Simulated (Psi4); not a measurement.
**BiF3 (SMILES [F][Bi]([F])[F]): OMP2/def2-SVPD (core potential, density fitting for correlation)**

What is the energy change on altering one bond length of BiF3 at OMP2/def2-SVPD (core potential, density fitting for correlation)? 

The results are computed with Psi4 1.11.

1 further run of the same task is left out (it didn't finish).

## (1) The system as given

BiF3 has 4 atoms, charge 0, and is taken as a singlet. As SMILES, `[F][Bi]([F])[F]`. Geometry: a GFN2-xTB relaxation, a rough one for these elements and not checked as a minimum.

Bond lengths: Bi1–F2 2.022 Å, Bi1–F3 2.022 Å, Bi1–F4 2.023 Å. Angles: F2–Bi1–F3 92.6°, F2–Bi1–F4 92.6°, F3–Bi1–F4 92.7°.

## (2) A single-point energy at OMP2/def2-SVPD (core potential, density fitting for correlation)

The input, bif3.json:

```json
{
  "schema_name": "qcschema_input",
  "schema_version": 1,
  "molecule": {
    "schema_name": "qcschema_molecule",
    "schema_version": 2,
    "symbols": ["Bi", "F", "F", "F"],
    "geometry": [-0.01046908, 0.00999665, 1.57620166, 3.19356156, -0.05599259, -0.50567181, -1.54636289, 2.78864994, -0.55157326, -1.63672959, -2.74267291, -0.51893769],
    "molecular_charge": 0,
    "molecular_multiplicity": 1,
    "fix_symmetry": "c1"
  },
  "driver": "energy",
  "model": {
    "method": "omp2",
    "basis": "def2-SVPD"
  },
  "keywords": {
    "reference": "rhf",
    "puream": true,
    "e_convergence": 1e-09,
    "d_convergence": 1e-08,
    "scf_type": "pk",
    "num_frozen_docc": 7
  }
}
```

Command:

```bash
$ psi4 --qcschema bif3.json -n 1 --memory 1600MB
```

stdout:

```text
[...]
    !!!  WARNING: ECP capability is in beta. Please check occupations closely.  !!!
[...]
  Running in c1 symmetry.
[...]
  Nuclear repulsion =  206.428679210786839
[...]
  Multiplicity = 1
[...]
  Nalpha       = 25
  Nbeta        = 25
[...]
    Number of basis functions: 101
[...]
   @RHF iter   1:  -511.55014944047628   -2.58674e+00   6.25809e-03 ADIIS/DIIS
[...]
   @RHF iter  11:  -511.70402932574848   -6.13909e-12   4.70457e-09 DIIS
[...]
    Orbital Energies [Eh]
    ---------------------
    Doubly Occupied:
       1A    -26.263521     2A    -26.263506     3A    -26.263432
       4A     -6.813404     5A     -4.393007     6A     -4.392995
       7A     -4.388867     8A     -1.538547     9A     -1.538450
      10A     -1.517956    11A     -1.445210    12A     -1.445198
      13A     -1.440581    14A     -1.408244    15A     -1.408214
      16A     -0.826586    17A     -0.645899    18A     -0.645836
      19A     -0.639087    20A     -0.619842    21A     -0.619797
      22A     -0.605340    23A     -0.601006    24A     -0.600964
      25A     -0.510707
[...]
  @RHF Final Energy:  -511.70402932574848
   => Energetics <=
    Nuclear Repulsion Energy =            206.4286792107868393
    One-Electron Energy =               -1202.5930236046403934
    Two-Electron Energy =                 484.4603150681050465
    Total Energy =                       -511.7040293257484791
[...]
 Multipole Moments:
 ------------------------------------------------------------------------------------
     Multipole            Electronic (a.u.)      Nuclear  (a.u.)        Total (a.u.)
 ------------------------------------------------------------------------------------
 L = 1.  Multiply by 2.5417464519 to convert [e a0] to [Debye]
 Dipole X            :         -0.2439210            0.2273274           -0.0165935
 Dipole Y            :          0.2338677           -0.2171717            0.0166961
 Dipole Z            :         36.7867362          -34.2258183            2.5609180
 Magnitude           :                                                    2.5610261
[...]
	Warning: cc_lambda option is changed to TRUE
	For this residual convergence, default PCG convergence is:     1.00e-07
[...]
	DF-MP2 Total Energy (a.u.)         :  -512.43856938570150
[...]
	DF-MP2 Total Energy (a.u.)         :  -512.45844834463890
[...]
	DF-OMP2 Total Energy (a.u.)        :  -512.45844834470972
[...]
```

The result, in JSON:

```text
{
 "driver": "energy",
 "model": {
  "method": "omp2",
  "basis": "def2-SVPD"
 },
 "success": true,
 "return_result": -512.4584483447097,
 "properties": {
  "calcinfo_nbasis": 101,
  "calcinfo_nmo": 101,
  "calcinfo_nalpha": 25,
  "calcinfo_nbeta": 25,
  "calcinfo_natom": 4,
  "nuclear_repulsion_energy": 206.42867921078684,
  "return_energy": -512.4584483447097,
  "scf_one_electron_energy": -1202.5930236046404,
  "scf_two_electron_energy": 484.46031506810505,
  "scf_dipole_moment": [-0.016593509916990046, 0.0166960725233809, 2.560917960733427],
  "scf_total_energy": -511.7040293257485,
  "scf_iterations": 11,
  "mp2_singles_energy": 0.0,
  "mp2_doubles_energy": -0.7345400599530005,
  "mp2_correlation_energy": -0.7345400599530194,
  "mp2_total_energy": -512.4385693857015
 }
}
```

Wall time 2.2 min (1 thread of AMD EPYC 7R43 (Zen 3), shared host); peak memory 0.38 GiB.

## (3) The distorted shape at the same level

The input, bif3.in:

```
memory 1600 MB

molecule {
  Bi
  F 1 r2
  F 1 r3 2 a3
  F 1 r4 3 a4 2 d4

  r2 = 2.3256
  r3 = 2.022489
  a3 = 92.64747
  r4 = 2.022781
  a4 = 92.71872
  d4 = -92.74922
  units angstrom
  symmetry c1
}

set globals {
  basis           def2-SVPD
  reference       rhf
  puream          true
  e_convergence   1e-09
  d_convergence   1e-08
  scf_type        pk
  num_frozen_docc 7
}

E, wfn = energy('omp2', return_wfn=True)
```

Command:

```bash
$ psi4 -i bif3.in -o bif3.out -n 1
```

bif3.out:

```text
[...]
    !!!  WARNING: ECP capability is in beta. Please check occupations closely.  !!!
[...]
  Running in c1 symmetry.
[...]
  Nuclear repulsion =  197.259610745917371
[...]
  Multiplicity = 1
[...]
  Nalpha       = 25
  Nbeta        = 25
[...]
    Number of basis functions: 101
[...]
   @RHF iter   1:  -511.50751332324637   -2.67512e+00   6.39270e-03 DIIS/ADIIS
[...]
   @RHF iter  13:  -511.67435036892357   -5.68434e-13   1.94829e-09 DIIS
[...]
    Orbital Energies [Eh]
    ---------------------
    Doubly Occupied:
       1A    -26.279595     2A    -26.279509     3A    -26.212623
       4A     -6.837601     5A     -4.416729     6A     -4.416204
       7A     -4.412796     8A     -1.555280     9A     -1.542596
      10A     -1.468094    11A     -1.468055    12A     -1.465036
      13A     -1.462148    14A     -1.427622    15A     -1.414055
      16A     -0.831410    17A     -0.651293    18A     -0.646846
      19A     -0.643438    20A     -0.628145    21A     -0.616389
      22A     -0.583568    23A     -0.553399    24A     -0.552939
      25A     -0.512214
[...]
  @RHF Final Energy:  -511.67435036892357
   => Energetics <=
    Nuclear Repulsion Energy =            197.2596107459173709
    One-Electron Energy =               -1184.1127554584190875
    Two-Electron Energy =                 475.1787943435781472
    Total Energy =                       -511.6743503689235695
[...]
 Multipole Moments:
 ------------------------------------------------------------------------------------
     Multipole            Electronic (a.u.)      Nuclear  (a.u.)        Total (a.u.)
 ------------------------------------------------------------------------------------
 L = 1.  Multiply by 2.5417464519 to convert [e a0] to [Debye]
 Dipole X            :        -22.2233603           20.7034087           -1.5199516
 Dipole Y            :        -21.1417994           19.6963494           -1.4454500
 Dipole Z            :        -24.1413692           21.9510836           -2.1902855
 Magnitude           :                                                    3.0326439
[...]
	Warning: cc_lambda option is changed to TRUE
	For this residual convergence, default PCG convergence is:     1.00e-07
[...]
	DF-MP2 Total Energy (a.u.)         :  -512.41683534174399
[...]
	DF-MP2 Total Energy (a.u.)         :  -512.43961382451789
[...]
	DF-OMP2 Total Energy (a.u.)        :  -512.43961382449049
[...]
```

Wall time 2.1 min (1 thread of AMD EPYC 7R43 (Zen 3), shared host); peak memory 0.39 GiB.

## (4) Outcome

Level: OMP2/def2-SVPD (core potential, density fitting for correlation), 7 core orbitals frozen.

| quantity | value |
| --- | --- |
| first shape: total energy | -512.45845 Eh |
| first shape: HOMO energy (Hartree–Fock orbitals) | -13.90 eV |
| first shape: LUMO energy (Hartree–Fock orbitals) | 0.52 eV |
| first shape: HOMO–LUMO gap (Hartree–Fock orbitals) | 14.42 eV |
| first shape: correlation energy (7 core orbitals frozen) | -754.4 mEh |
| distorted shape: total energy | -512.43961 Eh |
| distorted shape: HOMO energy (Hartree–Fock orbitals) | -13.94 eV |
| distorted shape: LUMO energy (Hartree–Fock orbitals) | -0.45 eV |
| distorted shape: HOMO–LUMO gap (Hartree–Fock orbitals) | 13.49 eV |
| distorted shape: correlation energy (7 core orbitals frozen) | -765.3 mEh |
| energy change with the Bi1–F2 bond stretched from 2.022 to 2.326 Å | 0.513 eV |

With the Bi1–F2 bond stretched from 2.022 to 2.326 Å the energy rises by 0.51 eV (11.8 kcal/mol). The first shape isn't relaxed at this level, so the change isn't measured from a minimum.
